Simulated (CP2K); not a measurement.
# CH6ClNSi (SMILES C[SiH](N)Cl): PBE/DZVP-MOLOPT-SR-GTH (core potential), part 2 of 2

CP2K 2026.2. The steps go on from the part before.

## (3) The distorted shape

The input, molecule.xyz:

```xyz
10

C     -1.021887     1.073549    -0.155457
Si    -0.153187    -0.524351     0.200743
N      1.103213    -0.265951     1.324943
Cl     0.594900    -1.392500    -1.900800
H     -1.817587     0.922749    -0.887457
H     -1.457087     1.482949     0.759143
H     -0.324487     1.807549    -0.567257
H     -1.034087    -1.576251     0.756743
H      1.749913     0.495849     1.191743
H      1.565113    -1.055451     1.747943
```

The input, run.inp:

```
&GLOBAL
  PROJECT run
  RUN_TYPE ENERGY
  PRINT_LEVEL MEDIUM
&END GLOBAL

&FORCE_EVAL
  METHOD Quickstep
  &DFT
    BASIS_SET_FILE_NAME BASIS_MOLOPT
    POTENTIAL_FILE_NAME GTH_POTENTIALS
    &QS
      METHOD GPW
      EPS_DEFAULT 1.0E-10
    &END QS
    &MGRID
      CUTOFF 400
      REL_CUTOFF 50
      NGRIDS 4
    &END MGRID
    &POISSON
      PERIODIC NONE
      POISSON_SOLVER MULTIPOLE
    &END POISSON
    &SCF
      SCF_GUESS ATOMIC
      EPS_SCF 1.0E-06
      MAX_SCF 100
      ADDED_MOS 3
      &DIAGONALIZATION
        ALGORITHM STANDARD
      &END DIAGONALIZATION
      &MIXING
        METHOD PULAY_MIXING
        ALPHA 0.4
        NBUFFER 8
      &END MIXING
    &END SCF
    &XC
      &XC_FUNCTIONAL PBE
      &END XC_FUNCTIONAL
    &END XC
    &PRINT
      &MOMENTS
        PERIODIC F
        REFERENCE COM
        MAX_MOMENT 1
      &END MOMENTS
      &MO ON
        ENERGIES T
        OCCUPATION_NUMBERS T
        NDIGITS 6
        &EACH
          QS_SCF 0
        &END EACH
        ADD_LAST NUMERIC
      &END MO
      &HIRSHFELD OFF
      &END HIRSHFELD
    &END PRINT
  &END DFT
  &SUBSYS
    &CELL
      ABC 10.6 10.4 10.6
      PERIODIC NONE
    &END CELL
    &TOPOLOGY
      COORD_FILE_NAME molecule.xyz
      COORD_FILE_FORMAT XYZ
      &CENTER_COORDINATES
      &END CENTER_COORDINATES
    &END TOPOLOGY
    &KIND C
      BASIS_SET DZVP-MOLOPT-SR-GTH-q4
      POTENTIAL GTH-PBE-q4
    &END KIND
    &KIND Si
      BASIS_SET DZVP-MOLOPT-SR-GTH-q4
      POTENTIAL GTH-PBE-q4
    &END KIND
    &KIND N
      BASIS_SET DZVP-MOLOPT-SR-GTH-q5
      POTENTIAL GTH-PBE-q5
    &END KIND
    &KIND Cl
      BASIS_SET DZVP-MOLOPT-SR-GTH-q7
      POTENTIAL GTH-PBE-q7
    &END KIND
    &KIND H
      BASIS_SET DZVP-MOLOPT-SR-GTH-q1
      POTENTIAL GTH-PBE-q1
    &END KIND
  &END SUBSYS
&END FORCE_EVAL
```

On the command line:

```bash
OMP_NUM_THREADS=1 cp2k.psmp -i run.inp > run.out 2>&1
```

The program printed:

```text
CP2K| version string:                                       CP2K version 2026.2
 CP2K| Input file name                                                   run.inp

 GLOBAL| Basis set file name                                        BASIS_MOLOPT
 GLOBAL| Potential file name                                      GTH_POTENTIALS
 GLOBAL| Coordinate file name                                       molecule.xyz
 GLOBAL| Method name                                                        CP2K
 GLOBAL| Project name                                                        run
 GLOBAL| Run type                                                         ENERGY
 GLOBAL| FFT library                                                       FFTW3
 GLOBAL| Diagonalization library                                       ScaLAPACK
 GLOBAL| Global print level                                               MEDIUM
 GLOBAL| Total number of message passing processes                             1
 GLOBAL| Number of threads for this process                                    1
 GLOBAL| CPU model name                                                  UNKNOWN

 CELL| Volume [angstrom^3]:                                          1168.544000
 CELL| Vector a [angstrom]:      10.600     0.000     0.000   |a| =    10.600000
 CELL| Vector b [angstrom]:       0.000    10.400     0.000   |b| =    10.400000
 CELL| Vector c [angstrom]:       0.000     0.000    10.600   |c| =    10.600000
 CELL| Angle (b,c), alpha [degree]:                                    90.000000
 CELL| Angle (a,c), beta  [degree]:                                    90.000000
 CELL| Angle (a,b), gamma [degree]:                                    90.000000
 CELL| Numerically orthorhombic:                                             YES
 CELL| Periodicity                                                          NONE

 GENERATE|  Preliminary Number of Bonds generated:                             0
 GENERATE|  Achieved consistency in connectivity generation.

 PW_GRID| Information for grid number                                          1
 PW_GRID| Cutoff [a.u.]                                                     28.3
 PW_GRID| spherical cutoff:                                                   NO
 PW_GRID|   Bounds   1              0      49                Points:          50
 PW_GRID|   Bounds   2              0      49                Points:          50
 PW_GRID|   Bounds   3              0      49                Points:          50
 PW_GRID| Volume element (a.u.^3)  0.6309E-01     Volume (a.u.^3)      7885.7259
 PW_GRID| Grid span                                                    HALFSPACE

 DFT| Spin restricted Kohn-Sham (RKS) calculation                            RKS
 DFT| Multiplicity                                                             1
 DFT| Number of spin states                                                    1
 DFT| Charge                                                                   0
 DFT| Self-interaction correction (SIC)                                       NO
 DFT| Cutoffs: density                                              1.000000E-10
 DFT|          gradient                                             1.000000E-10
 DFT|          tau                                                  1.000000E-10
 DFT|          cutoff_smoothing_range                               0.000000E+00
 DFT| XC density smoothing                                                  NONE
 DFT| XC derivatives                                                          PW

 FUNCTIONAL| PBE:

 QS| Method:                                                                 GPW
 QS| Density plane wave grid type                        NON-SPHERICAL FULLSPACE
 QS| Number of grid levels:                                                    4
 QS| Density cutoff [a.u.]:                                                200.0
 QS| Multi grid cutoff [a.u.]: 1) grid level                               200.0
 QS|                           2) grid level                                66.7
 QS|                           3) grid level                                22.2
 QS|                           4) grid level                                 7.4
 QS| Grid level progression factor:                                          3.0
 QS| Relative density cutoff [a.u.]:                                        25.0
 QS| Interaction thresholds: eps_pgf_orb:                                1.0E-05
 QS|                         eps_filter_matrix:                          0.0E+00
 QS|                         eps_core_charge:                            1.0E-12
 QS|                         eps_rho_gspace:                             1.0E-10
 QS|                         eps_rho_rspace:                             1.0E-10
 QS|                         eps_gvg_rspace:                             1.0E-05
 QS|                         eps_ppl:                                    1.0E-02
 QS|                         eps_ppnl:                                   1.0E-07

 ATOMIC KIND INFORMATION

  1. Atomic kind: C                                     Number of atoms:       1

     Orbital Basis Set                                     DZVP-MOLOPT-SR-GTH-q4

       Number of orbital shell sets:                                           1
       Number of orbital shells:                                               5
       Number of primitive Cartesian functions:                                5
[... 192 lines left out ...]
                  Iteration          Convergence                     Energy [au]
[... 7 lines left out ...]
                                        Band Energy ::           -1.058732595430
[... 1 line left out ...]
                                   Potential Energy ::           -8.765493340062
[... 2 lines left out ...]
                                          XC Energy ::           -1.450183342358
[... 1 line left out ...]
                       Total Pseudopotential Energy ::          -11.978048809389
[... 1 line left out ...]
                    Nonlocal Pseudopotential Energy ::            0.838689377962
[... 28 lines left out ...]
 Energy components [Hartree]           Total Energy ::           -3.661911568709
[... 1 line left out ...]
                                     Kinetic Energy ::            1.409736465412
[... 2 lines left out ...]
                                        Core Energy ::           -5.690149137281
[... 1 line left out ...]
                                     Coulomb Energy ::            3.020806806821
[... 1 line left out ...]
                       Local Pseudopotential Energy ::           -8.006124475851
[... 22 lines left out ...]
                  Iteration          Convergence                     Energy [au]
[... 10 lines left out ...]
                                        Band Energy ::           -2.053285301135
[... 1 line left out ...]
                                   Potential Energy ::          -16.285744457028
[... 2 lines left out ...]
                                          XC Energy ::           -2.163416690174
[... 1 line left out ...]
                       Total Pseudopotential Energy ::          -22.320027271038
[... 1 line left out ...]
                    Nonlocal Pseudopotential Energy ::            0.920192075127
[... 28 lines left out ...]
 Energy components [Hartree]           Total Energy ::          -14.773873185973
[... 1 line left out ...]
                                     Kinetic Energy ::            5.562225175686
[... 2 lines left out ...]
                                        Core Energy ::          -24.691022216514
[... 1 line left out ...]
                                     Coulomb Energy ::           12.664340850257
[... 1 line left out ...]
                       Local Pseudopotential Energy ::          -33.433657643170
[... 21 lines left out ...]
                  Iteration          Convergence                     Energy [au]
[... 6 lines left out ...]
                                        Band Energy ::           -0.076317618391
[... 1 line left out ...]
                                   Potential Energy ::           -1.146615233463
[... 2 lines left out ...]
                                          XC Energy ::           -0.314218627334
[... 1 line left out ...]
                       Total Pseudopotential Energy ::           -1.238482237174
[... 1 line left out ...]
                    Nonlocal Pseudopotential Energy ::            0.000000000000
[... 22 lines left out ...]
  Decoupling Energy:                                               0.0000403714
[... 3 lines left out ...]
  Decoupling Energy:                                               0.0000914133
[... 3 lines left out ...]
  Decoupling Energy:                                               0.0001953641
[... 3 lines left out ...]
  Decoupling Energy:                                               0.0002505878
[... 3 lines left out ...]
  Decoupling Energy:                                               0.0002743080
[... 3 lines left out ...]
  Decoupling Energy:                                               0.0002796981
[... 3 lines left out ...]
  Decoupling Energy:                                               0.0002801488
[... 3 lines left out ...]
  Decoupling Energy:                                               0.0002802141
[... 3 lines left out ...]
  Decoupling Energy:                                               0.0002802251
[... 2 lines left out ...]
  *** SCF run converged in    17 steps ***

  Electronic density on regular grids:        -26.0000000000        0.0000000000
  Core density on regular grids:               25.9999999977       -0.0000000023
  Total charge density on r-space grids:       -0.0000000023
  Total charge density g-space grids:          -0.0000000023

  Overlap energy of the core charge distribution:               0.00000111232073
  Self energy of the core charge distribution:                -90.62023074523391
  Core Hamiltonian energy:                                     24.47939463940889
  Hartree energy:                                              38.53103629537714
  Exchange-correlation energy:                                -10.56411469550304

  Total energy:                                               -38.17391339363019

 MO| EIGENVALUES AND OCCUPATION NUMBERS
 MO|
 MO|  Index      Eigenvalue [a.u.]        Eigenvalue [eV]             Occupation
 MO|      1              -0.801577             -21.812022               2.000000
 MO|      2              -0.692645             -18.847824               2.000000
 MO|      3              -0.649349             -17.669697               2.000000
[... 12 lines of this table left out ...]
 MO|     16               0.052471               1.427797               0.000000
 MO| Sum:                                                              26.000000
 MO| E(Fermi):           -0.237391 a.u.         -6.459728 eV
 MO| Band gap:            0.202335 a.u.          5.505806 eV

 !-----------------------------------------------------------------------------!
                     Mulliken Population Analysis

 #  Atom  Element  Kind  Atomic population                           Net charge
       1     C        1          4.385697                             -0.385697
       2     Si       2          3.616149                              0.383851
       3     N        3          5.225120                             -0.225120
[... 6 lines of this table left out ...]
      10     H        5          0.884268                              0.115732
 # Total charge                             26.000000                 -0.000000

 !-----------------------------------------------------------------------------!

 ELECTRIC/MAGNETIC MOMENTS
  Reference Point [Bohr]             10.44791013      8.56373709      9.32909249
  Charges
    Electronic=    -26.00000000    Core=    26.00000000    Total=    -0.00000000
  Dipoles are based on the traditional operator.
  Dipole moment [Debye]
    X=  0.2647118E-01 Y=  0.1842996E+01 Z=  0.2895488E+01  Total=      3.4323730

 ENERGY| Total FORCE_EVAL ( QS ) energy [hartree]            -38.173913393630187

 MEMORY| Estimated peak process memory [MiB]                                1435

 -------------------------------------------------------------------------------
 ----                             MULTIGRID INFO                            ----
 -------------------------------------------------------------------------------
 count for grid        1:          19261          cutoff [a.u.]          200.00
 count for grid        2:          15065          cutoff [a.u.]           66.67
 count for grid        3:           9074          cutoff [a.u.]           22.22
 count for grid        4:           2194          cutoff [a.u.]            7.41
 total gridlevel count  :          45594

 -------------------------------------------------------------------------------
 -                                                                             -
 -                                T I M I N G                                  -
 -                                                                             -
 -------------------------------------------------------------------------------
 SUBROUTINE                       CALLS  ASD         SELF TIME        TOTAL TIME
                                MAXIMUM       AVERAGE  MAXIMUM  AVERAGE  MAXIMUM
 CP2K                                 1  1.0    0.088    0.088   20.489   20.489
 qs_energies                          1  2.0    0.000    0.000   19.911   19.911
 scf_env_do_scf                       1  3.0    0.000    0.000   19.479   19.479
 scf_env_do_scf_inner_loop           17  4.0    0.001    0.001   19.479   19.479
 qs_ks_update_qs_env                 17  5.0    0.000    0.000   15.464   15.464
 rebuild_ks_matrix                   17  6.0    0.000    0.000   15.463   15.463
 qs_ks_build_kohn_sham_matrix        17  7.0    0.002    0.002   15.463   15.463
 qs_vxc_create                       17  8.0    0.000    0.000   11.952   11.952
 xc_vxc_pw_create                    17  9.0    0.161    0.161   11.952   11.952
 fft_wrap_pw1pw2                    311 10.1    0.005    0.005    9.627    9.627
 fft_wrap_pw1pw2_200                206 11.4    0.085    0.085    9.240    9.240
 xc_rho_set_and_dset_create          17 10.0    0.108    0.108    7.811    7.811
 xc_functional_eval                  17 11.0    0.000    0.000    5.594    5.594
 pbe_lda_eval                        17 12.0    5.593    5.593    5.593    5.593
 fft3d_s                            312 12.0    5.586    5.586    5.590    5.590
 -------------------------------------------------------------------------------

 -------------------------------------------------------------------------------
```

Run time: 21 s. Hardware: 1 thread of Arm Neoverse V2, shared host; peak memory 1.4 GiB.

## (4) Results

The summary covers parts 1 to 2.

At PBE/DZVP-MOLOPT-SR-GTH (core potential):

| quantity | value |
| --- | --- |
| first shape: total energy | -38.18927 Eh |
| first shape: dipole moment | 1.84 D |
| first shape: HOMO energy | -6.39 eV |
| first shape: LUMO energy | 0.64 eV |
| first shape: HOMO–LUMO gap | 7.03 eV |
| distorted shape: total energy | -38.17391 Eh |
| distorted shape: dipole moment | 3.43 D |
| distorted shape: HOMO energy | -6.46 eV |
| distorted shape: LUMO energy | -0.95 eV |
| distorted shape: HOMO–LUMO gap | 5.51 eV |
| energy change with the Si2–Cl4 bond stretched from 2.081 to 2.394 Å | 0.418 eV |

**Reading.** With the Si2–Cl4 bond stretched from 2.081 to 2.394 Å the energy rises by 0.42 eV (9.6 kcal/mol). The first shape isn't relaxed at this level, so the change isn't measured from a minimum.
